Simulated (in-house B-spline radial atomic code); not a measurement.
**Mc⁹⁴⁺: excited configurations**

How much energy does it take to promote electrons of Mc⁹⁴⁺ to other shells? Each configuration is solved by itself and compared with the reference.

The numbers are computed with in-house B-spline radial atomic code version 1 (Dirac-Hartree-Fock, average of configuration, Fermi nucleus, basis-set limit), except any that are marked as measured or tabulated.

**1. The atom as given**

| Quantity | Value |
| --- | --- |
| element | moscovium (Z = 115) |
| charge | +94 |
| electrons | 21 |
| configuration | [Ar] 3d3 |
| Hamiltonian | Dirac-Coulomb |
| nucleus | Fermi, rms radius 6.104 fm |

Outer shells as boxes (Hund's rule):

[Ar] 3d3
```
[Ar] core
3d [↑ ][↑ ][↑ ][  ][  ]
```

The boxes draw the filling by Hund's rule, which heavy ions in jj coupling don't follow; these runs average over all states of the configuration.

The configuration is taken from the isoelectronic series, and need not be the lowest at this charge.

Input settings:

```ini
Z = 115
electrons = 21.0
configuration = [Ar] 3d3
hamiltonian = dirac
method = hf
spin_polarised = False
nucleus = fermi
rms_radius = 6.103572572549927
mass_number = 290
atomic_mass = 290.196235
speed_of_light = 137.035999084
```

This reference run was done before. Its total energy is -38933.460219 hartree, and its levels are (the highest eight at most):

```csv
orbital,occupation,energy (eV),<r> (bohr)
2s1/2,2,-51787.6,0.03796
2p1/2,2,-50807.5,0.02916
2p3/2,4,-38004.6,0.04282
3s1/2,2,-19713.6,0.09811
3p1/2,2,-19279.4,0.09007
3p3/2,4,-15867.6,0.1117
3d3/2,1.2,-15340.5,0.09433
3d5/2,1.8,-14753.0,0.1001
```

**2. [Ar] 3d2 4s1**

Settings: those of step 1 with these lines changed.

```diff
@@ -2,3 +2,3 @@
 electrons = 21.0
-configuration = [Ar] 3d3
+configuration = [Ar] 3d2 4s1
 hamiltonian = dirac
```

Main fields of the result record, rounded:

```text
{
  "status": "converged",
  "scf [iteration, energy, orbital gradient]": [
    [1, -38682.7223767, 21.7],
    [2, -38753.1970805, 0.624],
    [3, -38753.315231, 0.297],
    [4, -38753.3419995, 0.141],
    [5, -38753.3498247, 0.00688],
    [6, -38753.3498428, 1.68e-05],
    [7, -38753.3498428, 3.11e-07]
  ],
  "energy [hartree]": {"total": -38753.3498428, "kinetic": 61913.6520121, "nuclear": -103658.414868, "coulomb": 3343.92226707, "exact_exchange": -352.5092535},
  "breit [hartree]": {"gaunt": 82.3148, "retardation": -7.303346, "frequency_dependence": -2.668262},
  "qed [hartree]": {"uehling": -37.76921, "wichmann_kroll": 2.415269},
  "recoil [hartree]": 0.04023934,
  "orbitals [hartree, bohr; first row names the columns]": [
    ["name", "occ", "eps", "<r>"],
    ["1s1/2", 2.0, -7949.3718, 0.0093149],
    ["2s1/2", 2.0, -1907.8915, 0.037949],
    ["2p1/2", 2.0, -1871.6829, 0.02916],
    ["2p3/2", 4.0, -1401.1561, 0.042803],
    ["3s1/2", 2.0, -727.5658, 0.097915],
    ["3p1/2", 2.0, -711.57036, 0.089883],
    ["3p3/2", 4.0, -585.63355, 0.11144],
    ["3d3/2", 0.8, -567.04144, 0.094028],
    ["3d5/2", 1.2, -545.30351, 0.099782],
    ["4s1/2", 1.0, -370.61616, 0.19108]
  ],
  "sum_r [bohr^k]": {"-1": 902.5512, "1": 1.531437, "2": 0.1778179},
  "energy_minus_base [hartree]": 180.110376
}
```

Run time: 0.36 s. Hardware: 1 thread, shared host.

energy_minus_base is the energy less that of the reference run.

Radial density 4πr²n(r) and radial functions P(r) = rR(r):

```csv
r (bohr),4πr²n,3d5/2,4s1/2
0.000845,74.88,0.0001,0.6674
0.00120,103.3,0.0003,0.7640
0.00171,137.1,0.0008,0.8471
0.00242,171.7,0.0021,0.8925
0.00344,201.1,0.0056,0.8685
0.00489,214.8,0.0146,0.7283
0.00695,206.1,0.0373,0.4236
0.00988,183.0,0.0924,-0.0671
0.0140,173.2,0.2171,-0.6714
0.0199,197.0,0.4834,-1.1680
0.0283,218.0,0.9878,-1.1351
0.0403,173.9,1.7910,-0.2150
0.0572,114.9,2.7266,1.2161
0.0813,119.3,3.2784,1.6794
0.115,94.80,2.8352,-0.0540
0.164,32.63,1.5209,-2.4205
0.233,7.241,0.4206,-2.3332
0.331,0.5901,0.0451,-0.7557
0.471,0.004857,0.0012,-0.0694
0.669,1.474e-06,0.0000,-0.0012
```

Clear maxima of the radial density (full grid of the record): 0.0049, 0.028, 0.081 bohr.

**3. Run with [Ar] 3d2 5p1**

Settings: those of step 2 with these lines changed.

```diff
@@ -2,3 +2,3 @@
 electrons = 21.0
-configuration = [Ar] 3d2 4s1
+configuration = [Ar] 3d2 5p1
 hamiltonian = dirac
```

Results of the run:

```text
{
  "status": "converged",
  "scf [iteration, energy, orbital gradient]": [
    [1, -38517.5475229, 21.9],
    [2, -38588.550706, 0.631],
    [3, -38588.676312, 0.3],
    [4, -38588.7047134, 0.143],
    [5, -38588.7129904, 0.00681],
    [6, -38588.7130105, 1.33e-05],
    [7, -38588.7130105, 1.6e-07]
  ],
  "energy [hartree]": {"total": -38588.7130104, "kinetic": 61594.5121537, "nuclear": -103128.667308, "coulomb": 3296.21700998, "exact_exchange": -350.774866399},
  "breit [hartree]": {"gaunt": 82.00571, "retardation": -7.263785, "frequency_dependence": -2.694514},
  "qed [hartree]": {"uehling": -37.51574, "wichmann_kroll": 2.401193},
  "recoil [hartree]": 0.03991888,
  "orbitals [hartree, bohr; first row names the columns]": [
    ["name", "occ", "eps", "<r>"],
    ["1s1/2", 2.0, -7952.368, 0.0093149],
    ["2s1/2", 2.0, -1910.3043, 0.037949],
    ["2p1/2", 2.0, -1874.3596, 0.029155],
    ["2p3/2", 4.0, -1403.6433, 0.042794],
    ["3s1/2", 2.0, -729.44005, 0.097886],
    ["3p1/2", 2.0, -713.68832, 0.089834],
    ["3p3/2", 4.0, -587.57493, 0.11133],
    ["3d3/2", 0.8, -569.12182, 0.093954],
    ["3d5/2", 1.2, -547.3408, 0.099699],
    ["5p1/2", 0.33333, -221.41225, 0.31014],
    ["5p3/2", 0.66667, -198.25065, 0.34791]
  ],
  "sum_r [bohr^k]": {"-1": 897.9357, "1": 1.674887, "2": 0.2636351},
  "energy_minus_base [hartree]": 344.747208
}
```

It took 0.39 s on 1 thread, shared host.

**4. Run with [Ne] 3s2 3p5 3d3 4s1**

Settings: those of step 3 with these lines changed.

```diff
@@ -2,3 +2,3 @@
 electrons = 21.0
-configuration = [Ar] 3d2 5p1
+configuration = [Ne] 3s2 3p5 3d3 4s1
 hamiltonian = dirac
```

Results of the run:

```text
{
  "status": "converged",
  "scf [iteration, energy, orbital gradient]": [
    [1, -38605.7976356, 25.4],
    [2, -38678.939706, 0.866],
    [3, -38679.086244, 0.411],
    [4, -38679.1191551, 0.195],
    [5, -38679.1286577, 0.0104],
    [6, -38679.128684, 1.44e-05],
    [7, -38679.128684, 1.59e-07]
  ],
  "energy [hartree]": {"total": -38679.128684, "kinetic": 61651.0663639, "nuclear": -103321.454741, "coulomb": 3335.63051107, "exact_exchange": -344.370818315},
  "breit [hartree]": {"gaunt": 81.39998, "retardation": -7.215422, "frequency_dependence": -2.594001},
  "qed [hartree]": {"uehling": -37.68337, "wichmann_kroll": 2.408346},
  "recoil [hartree]": 0.04045361,
  "orbitals [hartree, bohr; first row names the columns]": [
    ["name", "occ", "eps", "<r>"],
    ["1s1/2", 2.0, -7951.2596, 0.0093137],
    ["2s1/2", 2.0, -1907.8586, 0.03794],
    ["2p1/2", 2.0, -1871.8821, 0.02917],
    ["2p3/2", 4.0, -1400.9392, 0.042833],
    ["3s1/2", 2.0, -726.84314, 0.097931],
    ["3p1/2", 1.6667, -711.39854, 0.089875],
    ["3p3/2", 3.3333, -585.61602, 0.11141],
    ["3d3/2", 1.2, -566.40712, 0.094072],
    ["3d5/2", 1.8, -544.72359, 0.099822],
    ["4s1/2", 1.0, -370.51671, 0.19112]
  ],
  "sum_r [bohr^k]": {"-1": 899.6191, "1": 1.524879, "2": 0.1760479},
  "energy_minus_base [hartree]": 254.331535
}
```

It took 0.37 s on 1 thread, shared host.

**5. Run with [Ne] 3s2 3p5 3d3 5f1**

Settings: those of step 4 with these lines changed.

```diff
@@ -2,3 +2,3 @@
 electrons = 21.0
-configuration = [Ne] 3s2 3p5 3d3 4s1
+configuration = [Ne] 3s2 3p5 3d3 5f1
 hamiltonian = dirac
```

Results of the run:

```text
{
  "status": "converged",
  "scf [iteration, energy, orbital gradient]": [
    [1, -38419.5447252, 25.5],
    [2, -38493.6678399, 0.866],
    [3, -38493.7998342, 0.413],
    [4, -38493.8296774, 0.197],
    [5, -38493.8383727, 0.00987],
    [6, -38493.8383939, 1.48e-05],
    [7, -38493.8383939, 2.14e-07]
  ],
  "energy [hartree]": {"total": -38493.8383939, "kinetic": 61271.6287418, "nuclear": -102710.475066, "coulomb": 3287.40691733, "exact_exchange": -342.398986775},
  "breit [hartree]": {"gaunt": 80.83827, "retardation": -7.138164, "frequency_dependence": -2.603113},
  "qed [hartree]": {"uehling": -37.41494, "wichmann_kroll": 2.393045},
  "recoil [hartree]": 0.04025422,
  "orbitals [hartree, bohr; first row names the columns]": [
    ["name", "occ", "eps", "<r>"],
    ["1s1/2", 2.0, -7954.7752, 0.0093133],
    ["2s1/2", 2.0, -1910.3723, 0.037936],
    ["2p1/2", 2.0, -1874.738, 0.029161],
    ["2p3/2", 4.0, -1403.4665, 0.04282],
    ["3s1/2", 2.0, -728.56142, 0.097898],
    ["3p1/2", 1.6667, -713.36666, 0.089824],
    ["3p3/2", 3.3333, -587.39515, 0.1113],
    ["3d3/2", 1.2, -568.34973, 0.093991],
    ["3d5/2", 1.8, -546.6135, 0.099735],
    ["5f5/2", 0.42857, -186.21156, 0.31751],
    ["5f7/2", 0.57143, -184.47304, 0.32158]
  ],
  "sum_r [bohr^k]": {"-1": 894.2969, "1": 1.652751, "2": 0.2508436},
  "energy_minus_base [hartree]": 439.621825
}
```

Wall time 0.51 s (1 thread, shared host).

**6. Configuration [Ar] 3d2 6f1**

Settings: those of step 5 with these lines changed.

```diff
@@ -2,3 +2,3 @@
 electrons = 21.0
-configuration = [Ne] 3s2 3p5 3d3 5f1
+configuration = [Ar] 3d2 6f1
 hamiltonian = dirac
```

Results of the run:

```text
{
  "status": "converged",
  "scf [iteration, energy, orbital gradient]": [
    [1, -38439.4501377, 21.7],
    [2, -38510.9934329, 0.573],
    [3, -38511.0964256, 0.275],
    [4, -38511.1199438, 0.132],
    [5, -38511.1268928, 0.00561],
    [6, -38511.1269065, 1.72e-05],
    [7, -38511.1269065, 3.57e-07]
  ],
  "energy [hartree]": {"total": -38511.1269065, "kinetic": 61476.4687927, "nuclear": -102909.463514, "coulomb": 3272.11518738, "exact_exchange": -350.247372791},
  "breit [hartree]": {"gaunt": 81.72479, "retardation": -7.219318, "frequency_dependence": -2.677961},
  "qed [hartree]": {"uehling": -37.50135, "wichmann_kroll": 2.400006},
  "recoil [hartree]": 0.03999123,
  "orbitals [hartree, bohr; first row names the columns]": [
    ["name", "occ", "eps", "<r>"],
    ["1s1/2", 2.0, -7954.0926, 0.0093146],
    ["2s1/2", 2.0, -1911.6163, 0.037945],
    ["2p1/2", 2.0, -1875.7492, 0.029151],
    ["2p3/2", 4.0, -1404.8932, 0.042789],
    ["3s1/2", 2.0, -730.42349, 0.09787],
    ["3p1/2", 2.0, -714.68912, 0.089819],
    ["3p3/2", 4.0, -588.51829, 0.11131],
    ["3d3/2", 0.8, -570.12401, 0.093926],
    ["3d5/2", 1.2, -548.32349, 0.099671],
    ["6f5/2", 0.42857, -128.96636, 0.48737],
    ["6f7/2", 0.57143, -127.94737, 0.49209]
  ],
  "sum_r [bohr^k]": {"-1": 896.0292, "1": 1.829393, "2": 0.4090352},
  "energy_minus_base [hartree]": 422.333312
}
```

Wall time 0.49 s (1 thread, shared host).

**7. Energies above the reference**

| net move | configuration | energy above the reference (eV) | largest <r> (bohr) |
| --- | --- | --- | --- |
| 3d → 4s | [Ar] 3d2 4s1 | 4901.05 | 0.191 |
| 3p → 4s | [Ne] 3s2 3p5 3d3 4s1 | 6920.71 | 0.191 |
| 3d → 5p | [Ar] 3d2 5p1 | 9381.05 | 0.348 |
| 3d → 6f | [Ar] 3d2 6f1 | 11492.3 | 0.492 |
| 3p → 5f | [Ne] 3s2 3p5 3d3 5f1 | 11962.7 | 0.322 |

Quantum defects of the promoted electron, δ = n − ζ/√(−2ε) with ζ = 95 and ε its orbital energy in hartree:

| promotion | δ |
| --- | --- |
| 3d → 4s | 0.511 |
| 3p → 4s | 0.510 |
| 3d → 5p | 0.319 |
| 3d → 6f | 0.071 |
| 3p → 5f | 0.064 |

The energies run from 4901.05 eV (3d → 4s) to 11962.7 eV (3p → 5f). Of those tabulated, the defect is largest for 4s (0.51) and least for 5f (0.06); at this charge much of the defect is relativistic. These are averages over configurations, without correlation, not spectroscopic levels.
